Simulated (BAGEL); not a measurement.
# AlClF2 (SMILES [F][Al]([F])[Cl]): HF/6-31G(d) (density fitting with cc-pvqz-jkfit, spherical functions)

Aim: the energy change on altering one bond length of AlClF2 at HF/6-31G* (density fitting with cc-pvqz-jkfit, spherical functions), from 2 runs. 

Program for the calculation: BAGEL 1.2.2.

11 further runs of the same task are left out: 1 that didn't finish, 10 set aside as unsound or not needed.

**1. The system as given**

AlClF2 has 4 atoms, charge 0, and is taken as a singlet. As SMILES, `[F][Al]([F])[Cl]`. The coordinates come from a PBE0-D4/def2-TZVP relaxation.

Bond lengths: F1–Al2 1.631 Å, Al2–F3 1.631 Å, Al2–Cl4 2.061 Å. Angles: F1–Al2–F3 119.0°, F1–Al2–Cl4 120.5°, F3–Al2–Cl4 120.5°.

**2. A single-point energy at HF/6-31G(d) (density fitting with cc-pvqz-jkfit, spherical functions)**

hf.json reads:

```json
{ "bagel" : [

{
  "title" : "molecule",
  "basis" : "6-31gs.json",
  "df_basis" : "cc-pvqz-jkfit",
  "angstrom" : true,
  "geometry" : [
    { "atom" : "F", "xyz" : [    0.997200,    0.721760,    1.149640 ] },
    { "atom" : "Al", "xyz" : [    0.069280,   -0.050750,    0.053570 ] },
    { "atom" : "F", "xyz" : [    0.273490,   -1.653820,   -0.164660 ] },
    { "atom" : "Cl", "xyz" : [   -1.339980,    0.982810,   -1.038560 ] }
  ]
},
{ "title" : "hf" },
{ "title" : "print", "file" : "orbitals.molden", "orbitals" : true }

]}
```

The basis set 6-31G* is read from a file made from the Basis Set Exchange's data (not shown).

On the command line:

```
BAGEL_NUM_THREADS=1 BAGEL hf.json > hf.out
```

Log:

```text
* using 1 threads per process

  ===============================================================
  ===============================================================

  *** Geometry ***

  { "atom" : "F", "xyz" : [      1.884435,      1.363929,      2.172505 ] },
  { "atom" : "Al", "xyz" : [      0.130920,     -0.095904,      0.101233 ] },
  { "atom" : "F", "xyz" : [      0.516821,     -3.125267,     -0.311162 ] },
  { "atom" : "Cl", "xyz" : [     -2.532195,      1.857242,     -1.962594 ] },

  Number of auxiliary basis functions:      508

  Since a DF basis is specified, we compute 2- and 3-index integrals:
    o Being stored without compression. Storage requirement is 0.017 GB

  Number of basis functions:       64
  Number of electrons      :       48

    * METHOD: MOLECULE                             0.22

  *** RHF ***

  === Nuclear Repulsion ===
   198.3479351707

      * DIIS with orbital gradients will be used.

  === RHF iteration (6-31gs.json) ===
      0       -900.25500951          0.02664505           0.05
      1       -900.39770084          0.01774382           0.05
      2       -900.48750979          0.00081362           0.05
      3       -900.48796068          0.00018825           0.05
      4       -900.48799026          0.00005048           0.05
      5       -900.48799268          0.00001007           0.05
      6       -900.48799279          0.00000225           0.05
      7       -900.48799279          0.00000062           0.05
      8       -900.48799279          0.00000016           0.05
      9       -900.48799279          0.00000004           0.05
     10       -900.48799279          0.00000001           0.05
     11       -900.48799279          0.00000000           0.05
    * SCF iteration converged.

    * Permanent dipole moment:
           (    0.029886,    -0.022189,     0.023681) a.u.

    * METHOD: HF                                   0.69

    * METHOD: PRINT                                0.01

  ===============================================================
```

It took 1.1 s on 1 thread of Arm Neoverse V1, shared host.

**3. The distorted shape at the same level**

hf.json reads:

```json
{ "bagel": [

{
  "title": "molecule",
  "basis": "6-31gs.json",
  "df_basis": "cc-pvqz-jkfit",
  "angstrom": true,
  "geometry": [
    { "atom": "F", "xyz": [    1.136386,    0.837635,    1.314049 ] },
    { "atom": "Al", "xyz": [    0.069280,   -0.050750,    0.053570 ] },
    { "atom": "F", "xyz": [    0.273490,   -1.653820,   -0.164660 ] },
    { "atom": "Cl", "xyz": [   -1.339980,    0.982810,   -1.038560 ] }
  ]
},
{
  "title": "hf",
  "charge": 0
},
{
  "title": "print",
  "file": "orbitals.molden",
  "orbitals": true
}

]}
```

The basis set 6-31G* is read from a file made from the Basis Set Exchange's data (not shown).

On the command line:

```
BAGEL_NUM_THREADS=1 BAGEL hf.json > hf.out
```

Log:

```text
* using 1 threads per process

  ===============================================================
  ===============================================================

  *** Geometry ***

  { "atom" : "F", "xyz" : [      2.147458,      1.582901,      2.483193 ] },
  { "atom" : "Al", "xyz" : [      0.130920,     -0.095904,      0.101233 ] },
  { "atom" : "F", "xyz" : [      0.516821,     -3.125267,     -0.311162 ] },
  { "atom" : "Cl", "xyz" : [     -2.532195,      1.857242,     -1.962594 ] },

  Number of auxiliary basis functions:      508

  Since a DF basis is specified, we compute 2- and 3-index integrals:
    o Being stored without compression. Storage requirement is 0.017 GB

  Number of basis functions:       64
  Number of electrons      :       48

    * METHOD: MOLECULE                             0.23

  *** RHF ***

  === Nuclear Repulsion ===
   190.7968507360

      * DIIS with orbital gradients will be used.

  === RHF iteration (6-31gs.json) ===
      0       -900.20688543          0.02729681           0.05
      1       -900.34938260          0.01926303           0.05
      2       -900.45871117          0.00098770           0.05
      3       -900.45930806          0.00038838           0.05
      4       -900.45938081          0.00010355           0.05
      5       -900.45938816          0.00003207           0.05
      6       -900.45938911          0.00001241           0.05
      7       -900.45938927          0.00000279           0.05
      8       -900.45938927          0.00000127           0.05
      9       -900.45938927          0.00000042           0.05
     10       -900.45938927          0.00000016           0.05
     11       -900.45938927          0.00000006           0.05
     12       -900.45938927          0.00000002           0.05
     13       -900.45938927          0.00000001           0.05
    * SCF iteration converged.

    * Permanent dipole moment:
           (    0.281525,     0.134499,     0.307213) a.u.

    * METHOD: HF                                   0.80

    * METHOD: PRINT                                0.01

  ===============================================================
```

It took 1.2 s on 1 thread of Arm Neoverse V1, shared host.

**4. Summary of results**

Level: HF/6-31G* (density fitting with cc-pvqz-jkfit, spherical functions).

| quantity | value |
| --- | --- |
| first shape: total energy | -900.48799 Eh |
| first shape: dipole moment | 0.11 D |
| first shape: HOMO energy | -13.34 eV |
| first shape: LUMO energy | 1.74 eV |
| first shape: HOMO–LUMO gap | 15.08 eV |
| distorted shape: total energy | -900.45939 Eh |
| distorted shape: dipole moment | 1.11 D |
| distorted shape: HOMO energy | -13.59 eV |
| distorted shape: LUMO energy | 1.32 eV |
| distorted shape: HOMO–LUMO gap | 14.91 eV |
| energy change with the F1–Al2 bond stretched from 1.631 to 1.875 Å | 0.778 eV |

With the F1–Al2 bond stretched from 1.631 to 1.875 Å the energy rises by 0.78 eV (75.1 kJ/mol). The first shape isn't relaxed at this level, so the change isn't measured from a minimum.
